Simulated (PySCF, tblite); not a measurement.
# SiHBr3: Lewis adducts, part 2 of 3

tblite 0.8.0 and PySCF 2.14.0. Atoms count from 0. The steps go on from the part before.

## 17. Single point (Br₃FHSi−): wB97X-D3(BJ)/ma-def2-TZVP in diethylether

Geometry: PBE0-D3(BJ)/ma-def2-SVP.

The job: settings as JSON, then the geometry in Å.

```
{"job": {"kind": "sp", "xc": "wB97X", "basis": "ma-def2-TZVP", "d3": "d3bj", "grid": 2, "solvent": "diethylether"}, "charge": -1, "multiplicity": 1}
Br     2.290372    -0.647040    -0.258302
Si     0.038951     0.024664    -0.253444
Br    -1.608642    -1.623891    -0.242560
Br    -0.632928     2.275972    -0.259278
H      0.060192     0.046583     1.237220
F      0.050029     0.035152    -1.921871
```

The log of the run:

```text
final grid: 68128 points
cycle   1  E = -8112.5699314348  dE = -3.780e-04  |g| = 1.458e-02  |ddm| = 9.715e-02
cycle   2  E = -8112.5699719981  dE = -4.056e-05  |g| = 1.072e-02  |ddm| = 3.305e-02
cycle   3  E = -8112.5699983974  dE = -2.640e-05  |g| = 2.074e-03  |ddm| = 8.806e-03
cycle   4  E = -8112.5699995431  dE = -1.146e-06  |g| = 1.003e-03  |ddm| = 4.058e-03
cycle   5  E = -8112.5699998448  dE = -3.017e-07  |g| = 2.205e-04  |ddm| = 2.446e-03
cycle   6  E = -8112.5699998594  dE = -1.456e-08  |g| = 7.275e-05  |ddm| = 3.958e-04
cycle   7  E = -8112.5699998610  dE = -1.666e-09  |g| = 2.055e-05  |ddm| = 1.232e-04
converged SCF energy = -8112.5699998610
```

Wall time 13 s (1 thread of Arm Neoverse V2, shared host); peak memory 1.3 GiB.

## 18. Single point (F−): wB97X-D3(BJ)/ma-def2-TZVP in diethylether

Geometry: atom.

The job: settings as JSON, then the geometry in Å.

```
{"job": {"kind": "sp", "xc": "wB97X", "basis": "ma-def2-TZVP", "d3": "d3bj", "grid": 2, "solvent": "diethylether"}, "charge": -1, "multiplicity": 1}
F      0.000000     0.000000     0.000000
```

The log of the run:

```text
final grid: 11608 points
cycle   1  E = -100.0087657338  dE = -7.080e-04  |g| = 3.022e-02  |ddm| = 8.017e-02
cycle   2  E = -100.0087436887  dE =  2.205e-05  |g| = 3.544e-02  |ddm| = 2.791e-02
cycle   3  E = -100.0089168165  dE = -1.731e-04  |g| = 2.925e-03  |ddm| = 1.307e-02
cycle   4  E = -100.0089191490  dE = -2.332e-06  |g| = 7.161e-05  |ddm| = 5.050e-03
cycle   5  E = -100.0089191498  dE = -8.087e-10  |g| = 4.191e-06  |ddm| = 5.565e-05
converged SCF energy = -100.0089191498
```

It took 0.08 s on 1 thread of Arm Neoverse V2, shared host.

## 19. Optimising the geometry with GFN2-xTB

This step treats C₂H₄Br₃NSi, `Br[SiH](Br)Br.CC#N`.

The job: settings as JSON, then the geometry in Å.

```
{"job": {"kind": "relax", "xc": "GFN2-xTB", "basis": "xTB"}, "charge": 0, "multiplicity": 1}
Br     2.039000    -0.585100    -0.549400
Si    -0.009000     0.012700     0.107100
Br    -1.461600    -1.469400    -0.598700
Br    -0.512100     2.032500    -0.644500
H     -0.026800     0.023000     1.619600
N      1.291500     1.338400     0.539300
C      2.090500     2.154700     0.790200
C      3.090600     3.173500     1.124000
H      2.678400     4.159400     0.925600
H      3.355800     3.094400     2.183500
H      3.970500     3.021700     0.494100
```

The log of the run:

```text
step      E/eV     max force
  0    -632.33122    6.271
  1    -632.70885   12.065
  2    -633.34474    6.279
  3    -633.69191    1.353
  4    -633.85348    0.835
  5    -633.99400    0.818
  6    -634.04635    0.644
  7    -634.10062    0.537
  8    -634.13954    0.436
  9    -634.16488    0.531
 10    -634.18093    0.531
 11    -634.19722    0.486
 12    -634.22533    0.522
 13    -634.27842    0.729
 14    -634.34782    0.712
 15    -634.39668    0.571
 16    -634.42179    0.381
 17    -634.43685    0.337
 18    -634.44482    0.259
 19    -634.45468    0.270
 20    -634.46292    0.258
 21    -634.46892    0.246
 22    -634.47310    0.202
 23    -634.47627    0.142
 24    -634.47811    0.099
 25    -634.47924    0.089
 26    -634.47988    0.060
 27    -634.48016    0.041
 28    -634.48032    0.031
 29    -634.48047    0.033
 30    -634.48067    0.043
 31    -634.48098    0.056
 32    -634.48144    0.075
 33    -634.48200    0.074
 34    -634.48252    0.067
 35    -634.48286    0.054
 36    -634.48307    0.037
 37    -634.48324    0.042
 38    -634.48345    0.051
 39    -634.48368    0.050
 40    -634.48388    0.038
 41    -634.48405    0.035
 42    -634.48422    0.030
 43    -634.48441    0.044
 44    -634.48458    0.047
 45    -634.48468    0.032
 46    -634.48474    0.016
 47    -634.48478    0.020
 48    -634.48484    0.026
 49    -634.48493    0.033
 50    -634.48502    0.044
 51    -634.48512    0.043
 52    -634.48522    0.031
 53    -634.48535    0.037
 54    -634.48549    0.045
 55    -634.48563    0.042
 56    -634.48578    0.050
 57    -634.48600    0.067
 58    -634.48644    0.119
 59    -634.48728    0.173
 60    -634.48851    0.191
 61    -634.48995    0.135
 62    -634.49102    0.101
 63    -634.49128    0.109
 64    -634.49158    0.066
 65    -634.49176    0.054
 66    -634.49188    0.011
 67    -634.49191    0.030
 68    -634.49192    0.015
 69    -634.49192    0.012
 70    -634.49193    0.007
```

Relaxation path: (not every step is listed)

```tsv
step	energy from step 0 (eV)	largest force (eV/Å)
0	0.0000	6.2708
1	-0.3776	12.0651
2	-1.0135	6.2788
3	-1.3607	1.3527
4	-1.5223	0.8350
5	-1.6628	0.8175
6	-1.7151	0.6440
7	-1.7694	0.5374
8	-1.8083	0.4364
13	-1.9472	0.7289
18	-2.1136	0.2592
23	-2.1450	0.1422
28	-2.1491	0.0314
33	-2.1508	0.0744
38	-2.1522	0.0509
43	-2.1532	0.0441
48	-2.1536	0.0258
53	-2.1541	0.0368
58	-2.1552	0.1187
63	-2.1601	0.1093
65	-2.1605	0.0540
66	-2.1607	0.0115
67	-2.1607	0.0295
68	-2.1607	0.0153
69	-2.1607	0.0122
70	-2.1607	0.0073
```

Close pairs (by a distance rule), those that changed most:

```tsv
bond	before (Å)	after (Å)	change (Å)
Si1–N5	1.907	2.844	+0.937
Si1–H4	1.513	1.432	-0.080
C6–C7	1.466	1.428	-0.039
Si1–Br2	2.192	2.222	+0.030
N5–C6	1.169	1.144	-0.026
Br0–Si1	2.232	2.211	-0.021
C7–H9	1.095	1.089	-0.006
C7–H8	1.087	1.090	+0.003
```

The final coordinates are the input of the step that follows.

## 20. Harmonic vibrations with GFN2-xTB

The job: settings as JSON, then the geometry in Å.

```
{"job": {"kind": "ir", "xc": "GFN2-xTB", "basis": "xTB"}, "charge": 0, "multiplicity": 1}
Br     1.825030    -0.720838    -0.776793
Si    -0.181185    -0.173910    -0.024459
Br    -1.597383    -1.627374    -0.929861
Br    -0.723622     1.806039    -0.846106
H     -0.315242    -0.270970     1.398281
N      1.465824     1.533187     1.544100
C      2.261308     2.334092     1.358605
C      3.254405     3.330353     1.115437
H      2.773841     4.234786     0.743204
H      3.787640     3.552512     2.038990
H      3.956235     2.957961     0.369380
```

The log of the run:

```text
mode    cm-1     km/mol
  1      15.3      2.58
  2      27.8      7.13
  3      35.6      0.12
  4      57.5      3.71
  5      82.9      6.69
  6      84.7     33.05
  7      92.4      6.54
  8     107.6      6.55
  9     135.7     29.69
 10     340.9     49.76
 11     387.5      1.35
 12     391.4      6.84
 13     447.0     57.45
 14     455.5      1.55
 15     587.0    418.81
 16     711.0    326.94
 17     992.9     11.72
 18     993.4     19.86
 19    1011.3      7.21
 20    1365.5     48.96
 21    1409.7     15.21
 22    1410.2     11.94
 23    2417.4    285.23
 24    2519.4    154.19
 25    3016.2      1.59
 26    3017.9      1.90
 27    3020.2      0.59
ZPE 150.334  H(298)-E 184.123  G(298)-E 42.816 kJ/mol  S 473.95 J/(mol K)
```

Which atoms move in the most intense modes:

```tsv
cm⁻¹	km/mol	atoms
85	33.0	N5 37 %, Br2 18 %, C6 17 %, C7 11 %
341	49.8	Si1 62 %, Br2 14 %, Br0 11 %, Br3 11 %
447	57.5	Si1 79 %, Br2 11 %
587	418.8	H4 89 %, Si1 11 %
711	326.9	H4 98 %
1366	49.0	C7 25 %, H8 25 %, H10 25 %, H9 24 %
2417	285.2	C6 60 %, N5 38 %
2519	154.2	H4 97 %
```

## 21. Relaxing the molecule at PBE0-D3(BJ)/ma-def2-SVP

This step treats C2H4Br3NSi, `Br[SiH](Br)Br.CC#N`.

Settings changed since step 20:

```diff
@@ -1,2 +1,2 @@
-{"job": {"kind": "ir", "xc": "GFN2-xTB", "basis": "xTB"}, "charge": 0, "multiplicity": 1}
+{"job": {"xc": "PBE0", "basis": "ma-def2-SVP", "d3": "d3bj", "grid": 1, "kind": "geom"}, "charge": 0, "multiplicity": 1}
 Br     1.825030    -0.720838    -0.776793
```

The log of the run:

```text
step   0  E = -8143.17587340  max force = 0.018597
step   1  E = -8143.17947542  max force = 0.002081
step   2  E = -8143.17988393  max force = 0.001616
step   3  E = -8143.17987682  max force = 0.000751
step   4  E = -8143.17988589  max force = 0.000676
step   5  E = -8143.17990371  max force = 0.000248
step   6  E = -8143.17991478  max force = 0.000155
optimisation converged
```

It took 2.9 min on 1 thread of Arm Neoverse V2, shared host; peak memory 1.3 GiB.

The steps of the relaxation:

```tsv
step	energy from step 0 (eV)	largest force component (eV/Å)
0	0.0000	0.9563
1	-0.0980	0.1070
2	-0.1091	0.0831
3	-0.1089	0.0386
4	-0.1092	0.0348
5	-0.1097	0.0128
6	-0.1100	0.0080
```

Distances of close pairs at the start and the end, largest changes first:

```tsv
bond	before (Å)	after (Å)	change (Å)
Si1–H4	1.432	1.473	+0.041
C6–C7	1.428	1.451	+0.023
N5–C6	1.144	1.156	+0.012
C7–H9	1.089	1.099	+0.010
C7–H8	1.090	1.099	+0.010
C7–H10	1.090	1.099	+0.009
Br0–Si1	2.211	2.214	+0.003
Si1–Br3	2.211	2.214	+0.003
```

The end geometry stands in the next job.

```tsv
at the end point	value
point group (found at 0.08 Å tolerance)	C1
rotational constants (GHz, main isotopes)	0.817, 0.384, 0.289
dipole moment (D)	4.65
```

## 22. Single point (C₂H₄Br₃NSi): wB97X-D3(BJ)/ma-def2-TZVP

Geometry: PBE0-D3(BJ)/ma-def2-SVP.

The job: settings as JSON, then the geometry in Å.

```
{"job": {"kind": "sp", "xc": "wB97X", "basis": "ma-def2-TZVP", "d3": "d3bj", "grid": 2}, "charge": 0, "multiplicity": 1}
Br     1.617020    -0.920318    -0.696214
Si    -0.363935    -0.325821     0.094230
Br    -1.854693    -1.821112    -0.591453
Br    -0.962987     1.651818    -0.700317
H     -0.357148    -0.317188     1.567504
N      1.651274     1.699481     1.683363
C      2.434648     2.480001     1.345626
C      3.415103     3.456542     0.909792
H      2.909378     4.341034     0.497182
H      4.042350     3.768337     1.756846
H      4.058934     3.021462     0.132108
```

The log of the run:

```text
coarse grid: 53776 points
cycle   1  E = -8145.2293020526  dE = -2.496e+00  |g| = 7.424e-01  |ddm| = 2.854e+00
cycle   2  E = -8145.2149566739  dE =  1.435e-02  |g| = 8.242e-01  |ddm| = 1.053e+00
cycle   3  E = -8145.3498495541  dE = -1.349e-01  |g| = 1.546e-01  |ddm| = 5.259e-01
cycle   4  E = -8145.3539186895  dE = -4.069e-03  |g| = 4.917e-02  |ddm| = 1.174e-01
cycle   5  E = -8145.3544698525  dE = -5.512e-04  |g| = 1.368e-02  |ddm| = 4.784e-02
cycle   6  E = -8145.3545178508  dE = -4.800e-05  |g| = 3.137e-03  |ddm| = 1.793e-02
cycle   7  E = -8145.3545214242  dE = -3.573e-06  |g| = 7.311e-04  |ddm| = 6.151e-03
final grid: 106048 points
cycle   8  E = -8145.3544766556  dE = -2.678e-07  |g| = 4.876e-04  |ddm| = 2.539e-03
cycle   9  E = -8145.3544766905  dE = -3.495e-08  |g| = 4.320e-04  |ddm| = 7.424e-04
cycle  10  E = -8145.3544767140  dE = -2.346e-08  |g| = 9.726e-05  |ddm| = 2.672e-04
cycle  11  E = -8145.3544767172  dE = -3.211e-09  |g| = 6.016e-05  |ddm| = 1.371e-04
converged SCF energy = -8145.3544767172
```

It took 40 s on 1 thread of Arm Neoverse V2, shared host; peak memory 1.7 GiB.

## 23. Single point (C2H3N): wB97X-D3(BJ)/ma-def2-TZVP

Geometry: PBE0-D3(BJ)/ma-def2-SVP.

The job: settings as JSON, then the geometry in Å.

```
{"job": {"kind": "sp", "xc": "wB97X", "basis": "ma-def2-TZVP", "d3": "d3bj", "grid": 2}, "charge": 0, "multiplicity": 1}
N      2.122944    -0.006810     0.000419
C      0.966063    -0.003210    -0.003808
C     -0.486742     0.001443    -0.008996
H     -0.865804    -0.730909    -0.735805
H     -0.870440    -0.258861     0.987635
H     -0.861891     0.997675    -0.282927
```

The log of the run:

```text
coarse grid: 5096 points
cycle   1  E = -132.8023897049  dE =  2.669e-01  |g| = 4.880e-01  |ddm| = 1.776e+00
cycle   2  E = -132.7455460118  dE =  5.684e-02  |g| = 7.722e-01  |ddm| = 7.611e-01
cycle   3  E = -132.8660012461  dE = -1.205e-01  |g| = 3.665e-02  |ddm| = 3.887e-01
cycle   4  E = -132.8663863398  dE = -3.851e-04  |g| = 8.895e-03  |ddm| = 5.454e-02
cycle   5  E = -132.8664117732  dE = -2.543e-05  |g| = 3.042e-03  |ddm| = 1.342e-02
cycle   6  E = -132.8664148647  dE = -3.091e-06  |g| = 7.898e-04  |ddm| = 5.533e-03
final grid: 49528 points
cycle   7  E = -132.8567386610  dE = -1.991e-05  |g| = 1.750e-03  |ddm| = 5.402e-02
cycle   8  E = -132.8567388896  dE = -2.286e-07  |g| = 1.623e-03  |ddm| = 3.681e-03
cycle   9  E = -132.8567393917  dE = -5.021e-07  |g| = 4.876e-04  |ddm| = 1.041e-03
cycle  10  E = -132.8567394397  dE = -4.806e-08  |g| = 1.548e-04  |ddm| = 3.293e-04
cycle  11  E = -132.8567394453  dE = -5.592e-09  |g| = 1.645e-05  |ddm| = 1.391e-04
converged SCF energy = -132.8567394453
```

Run time: 1.4 s. Hardware: 1 thread of Arm Neoverse V2, shared host.

## 24. Single point (C₂H₄Br₃NSi): wB97X-D3(BJ)/ma-def2-TZVP in diethylether

Geometry: PBE0-D3(BJ)/ma-def2-SVP.

The job: settings as JSON, then the geometry in Å.

```
{"job": {"kind": "sp", "xc": "wB97X", "basis": "ma-def2-TZVP", "d3": "d3bj", "grid": 2, "solvent": "diethylether"}, "charge": 0, "multiplicity": 1}
Br     1.617020    -0.920318    -0.696214
Si    -0.363935    -0.325821     0.094230
Br    -1.854693    -1.821112    -0.591453
Br    -0.962987     1.651818    -0.700317
H     -0.357148    -0.317188     1.567504
N      1.651274     1.699481     1.683363
C      2.434648     2.480001     1.345626
C      3.415103     3.456542     0.909792
H      2.909378     4.341034     0.497182
H      4.042350     3.768337     1.756846
H      4.058934     3.021462     0.132108
```

The log of the run:

```text
final grid: 106048 points
cycle   1  E = -8145.3610545108  dE = -5.043e-04  |g| = 3.353e-02  |ddm| = 1.231e-01
cycle   2  E = -8145.3609097838  dE =  1.447e-04  |g| = 4.426e-02  |ddm| = 5.386e-02
cycle   3  E = -8145.3612991950  dE = -3.894e-04  |g| = 3.008e-03  |ddm| = 2.297e-02
cycle   4  E = -8145.3613034430  dE = -4.248e-06  |g| = 7.453e-04  |ddm| = 9.977e-03
cycle   5  E = -8145.3613036623  dE = -2.193e-07  |g| = 1.507e-04  |ddm| = 2.193e-03
cycle   6  E = -8145.3613036708  dE = -8.537e-09  |g| = 4.661e-05  |ddm| = 4.974e-04
converged SCF energy = -8145.3613036708
```

Wall time 29 s (1 thread of Arm Neoverse V2, shared host); peak memory 1.7 GiB.

## 25. Single point (C₂H₃N): wB97X-D3(BJ)/ma-def2-TZVP in diethylether

Geometry: PBE0-D3(BJ)/ma-def2-SVP.

The job: settings as JSON, then the geometry in Å.

```
{"job": {"kind": "sp", "xc": "wB97X", "basis": "ma-def2-TZVP", "d3": "d3bj", "grid": 2, "solvent": "diethylether"}, "charge": 0, "multiplicity": 1}
N      2.122944    -0.006810     0.000419
C      0.966063    -0.003210    -0.003808
C     -0.486742     0.001443    -0.008996
H     -0.865804    -0.730909    -0.735805
H     -0.870440    -0.258861     0.987635
H     -0.861891     0.997675    -0.282927
```

The log of the run:

```text
final grid: 49528 points
cycle   1  E = -132.8640252358  dE = -7.310e-04  |g| = 4.407e-02  |ddm| = 9.911e-02
cycle   2  E = -132.8637818800  dE =  2.434e-04  |g| = 5.749e-02  |ddm| = 5.996e-02
cycle   3  E = -132.8644373578  dE = -6.555e-04  |g| = 3.735e-03  |ddm| = 2.835e-02
cycle   4  E = -132.8644440041  dE = -6.646e-06  |g| = 6.473e-04  |ddm| = 1.492e-02
cycle   5  E = -132.8644441757  dE = -1.717e-07  |g| = 1.327e-04  |ddm| = 2.405e-03
cycle   6  E = -132.8644441834  dE = -7.667e-09  |g| = 2.339e-05  |ddm| = 5.456e-04
converged SCF energy = -132.8644441834
```

Wall time 1.3 s (1 thread of Arm Neoverse V2, shared host).

## 26. Optimising the geometry with GFN2-xTB

This step treats Br₃H₂OSi−, `O[SiH-](Br)(Br)Br`.

The job: settings as JSON, then the geometry in Å.

```
{"job": {"kind": "relax", "xc": "GFN2-xTB", "basis": "xTB"}, "charge": -1, "multiplicity": 1}
Br     2.039000    -0.585100    -0.549400
Si    -0.009000     0.012700     0.107100
Br    -1.461600    -1.469400    -0.598700
Br    -0.512100     2.032500    -0.644500
H     -0.026800     0.023000     1.619600
O      0.174700     0.098200    -1.725600
H      0.281700     0.155500    -2.686800
```

The log of the run:

```text
step      E/eV     max force
  0    -526.54609    4.554
  1    -527.40625    3.673
  2    -528.97822    3.192
  3    -529.68963    1.924
  4    -529.90352    1.954
  5    -530.01059    1.827
  6    -530.33171    1.261
  7    -530.35376    0.697
  8    -530.38434    1.220
  9    -530.42305    1.646
 10    -530.45018    1.474
 11    -530.50001    0.559
 12    -530.51168    0.470
 13    -530.52613    0.569
 14    -530.54582    0.440
 15    -530.57673    0.508
 16    -530.59879    0.442
 17    -530.60274    0.131
 18    -530.60463    0.111
 19    -530.60503    0.056
 20    -530.60525    0.045
 21    -530.60546    0.065
 22    -530.60567    0.065
 23    -530.60580    0.038
 24    -530.60589    0.029
 25    -530.60600    0.060
 26    -530.60616    0.091
 27    -530.60636    0.100
 28    -530.60660    0.076
 29    -530.60687    0.054
 30    -530.60717    0.084
 31    -530.60750    0.091
 32    -530.60780    0.084
 33    -530.60802    0.041
 34    -530.60817    0.039
 35    -530.60829    0.048
 36    -530.60839    0.051
 37    -530.60847    0.033
 38    -530.60851    0.016
 39    -530.60853    0.018
 40    -530.60856    0.019
 41    -530.60860    0.024
 42    -530.60867    0.030
 43    -530.60876    0.031
 44    -530.60883    0.025
 45    -530.60886    0.020
 46    -530.60887    0.015
 47    -530.60888    0.008
```

Step by step: (not every step is listed)

```tsv
step	energy from step 0 (eV)	largest force (eV/Å)
0	0.0000	4.5541
1	-0.8602	3.6731
2	-2.4321	3.1917
3	-3.1435	1.9236
4	-3.3574	1.9536
5	-3.4645	1.8267
6	-3.7856	1.2607
7	-3.8077	0.6973
8	-3.8382	1.2199
11	-3.9539	0.5590
14	-3.9997	0.4399
17	-4.0566	0.1314
20	-4.0592	0.0451
23	-4.0597	0.0376
26	-4.0601	0.0912
29	-4.0608	0.0543
32	-4.0617	0.0838
35	-4.0622	0.0480
38	-4.0624	0.0162
41	-4.0625	0.0241
42	-4.0626	0.0297
43	-4.0627	0.0308
44	-4.0627	0.0255
45	-4.0628	0.0203
46	-4.0628	0.0154
47	-4.0628	0.0081
```

Distances of close pairs at the start and the end, largest changes first:

```tsv
bond	before (Å)	after (Å)	change (Å)
Si1–O5	1.844	1.641	-0.202
Si1–Br3	2.213	2.386	+0.173
Br0–Si1	2.232	2.390	+0.158
Si1–Br2	2.192	2.347	+0.155
Si1–H4	1.513	1.468	-0.045
O5–H6	0.969	0.956	-0.013
```

The next job starts from the end point, and lists it.

## 27. Harmonic vibrations with GFN2-xTB

The job: settings as JSON, then the geometry in Å.

```
{"job": {"kind": "ir", "xc": "GFN2-xTB", "basis": "xTB"}, "charge": -1, "multiplicity": 1}
Br     2.320410    -0.524087    -0.239224
Si    -0.017541    -0.035190    -0.321514
Br    -1.703799    -1.665678    -0.237264
Br    -0.464056     2.308604    -0.341419
H     -0.023527     0.007089     1.145481
O     -0.093263    -0.171684    -1.955541
H      0.467707     0.348315    -2.528861
```

The log of the run:

```text
mode    cm-1     km/mol
  1     -30.7      1.61
  2      38.6      0.87
  3     158.9      0.99
  4     218.8     33.51
  5     227.9      0.21
  6     257.4     13.08
  7     286.8     14.56
  8     334.8     78.80
  9     386.6    210.03
 10     805.6    249.64
 11     826.4     73.73
 12     922.9    534.65
 13    1005.8    592.73
 14    2154.7    138.88
 15    3621.3     19.83
ZPE 67.453  H(298)-E 91.181  G(298)-E -27.308 kJ/mol  S 397.41 J/(mol K)
```

The strongest bands and the atoms that carry them (share of the mass-weighted mode):

```tsv
cm⁻¹	km/mol	atoms
219	33.5	Si1 50 %, O5 29 %
335	78.8	Si1 80 %
387	210.0	H6 57 %, O5 25 %, Si1 17 %
806	249.6	O5 57 %, Si1 25 %, H6 17 %
826	73.7	H6 71 %, O5 14 %, Si1 13 %
923	534.6	H4 98 %
1006	592.7	H4 98 %
2155	138.9	H4 96 %
```

## 28. Relaxing the molecule at PBE0-D3(BJ)/ma-def2-SVP

This step treats Br₃H₂OSi−, `O[SiH-](Br)(Br)Br`.

Settings changed since step 27:

```diff
@@ -1,2 +1,2 @@
-{"job": {"kind": "ir", "xc": "GFN2-xTB", "basis": "xTB"}, "charge": -1, "multiplicity": 1}
+{"job": {"xc": "PBE0", "basis": "ma-def2-SVP", "d3": "d3bj", "grid": 1, "kind": "geom"}, "charge": -1, "multiplicity": 1}
 Br     2.320410    -0.524087    -0.239224
```

The log of the run:

```text
step   0  E = -8086.47228572  max force = 0.029084
step   1  E = -8086.47541806  max force = 0.001558
step   2  E = -8086.47545061  max force = 0.000940
step   3  E = -8086.47546479  max force = 0.000634
step   4  E = -8086.47553546  max force = 0.005103
step   5  E = -8086.47656021  max force = 0.005133
step   6  E = -8086.47736564  max force = 0.004214
step   7  E = -8086.47851450  max force = 0.005848
step   8  E = -8086.48162187  max force = 0.011615
step   9  E = -8086.48386554  max force = 0.017754
step  10  E = -8086.48718314  max force = 0.008439
step  11  E = -8086.48891784  max force = 0.004512
step  12  E = -8086.48942308  max force = 0.001679
step  13  E = -8086.48948599  max force = 0.001653
step  14  E = -8086.48953962  max force = 0.001139
step  15  E = -8086.48958298  max force = 0.000814
step  16  E = -8086.48964093  max force = 0.000541
step  17  E = -8086.48966819  max force = 0.000482
step  18  E = -8086.48967896  max force = 0.000434
optimisation converged
```

Wall time 4.1 min (1 thread of Arm Neoverse V2, shared host); peak memory 0.86 GiB.

The steps of the relaxation:

```tsv
step	energy from step 0 (eV)	largest force component (eV/Å)
0	0.0000	1.4956
1	-0.0852	0.0801
2	-0.0861	0.0483
3	-0.0865	0.0326
4	-0.0884	0.2624
5	-0.1163	0.2639
6	-0.1382	0.2167
7	-0.1695	0.3007
8	-0.2540	0.5973
9	-0.3151	0.9129
10	-0.4054	0.4340
11	-0.4526	0.2320
12	-0.4663	0.0863
13	-0.4680	0.0850
14	-0.4695	0.0586
15	-0.4707	0.0419
16	-0.4723	0.0278
17	-0.4730	0.0248
18	-0.4733	0.0223
```

Close pairs (by a distance rule), those that changed most:

```tsv
bond	before (Å)	after (Å)	change (Å)
Br0–Si1	2.390	2.734	+0.344
Si1–Br3	2.386	2.259	-0.127
Si1–O5	1.641	1.665	+0.023
O5–H6	0.956	0.973	+0.017
Si1–H4	1.468	1.475	+0.007
Si1–Br2	2.347	2.353	+0.006
```

The next job starts from the end point, and lists it.

```tsv
at the end point	value
point group (found at 0.08 Å tolerance)	C1
rotational constants (GHz, main isotopes)	1.310, 0.479, 0.369
```

(Continued in part 3 of 3.)
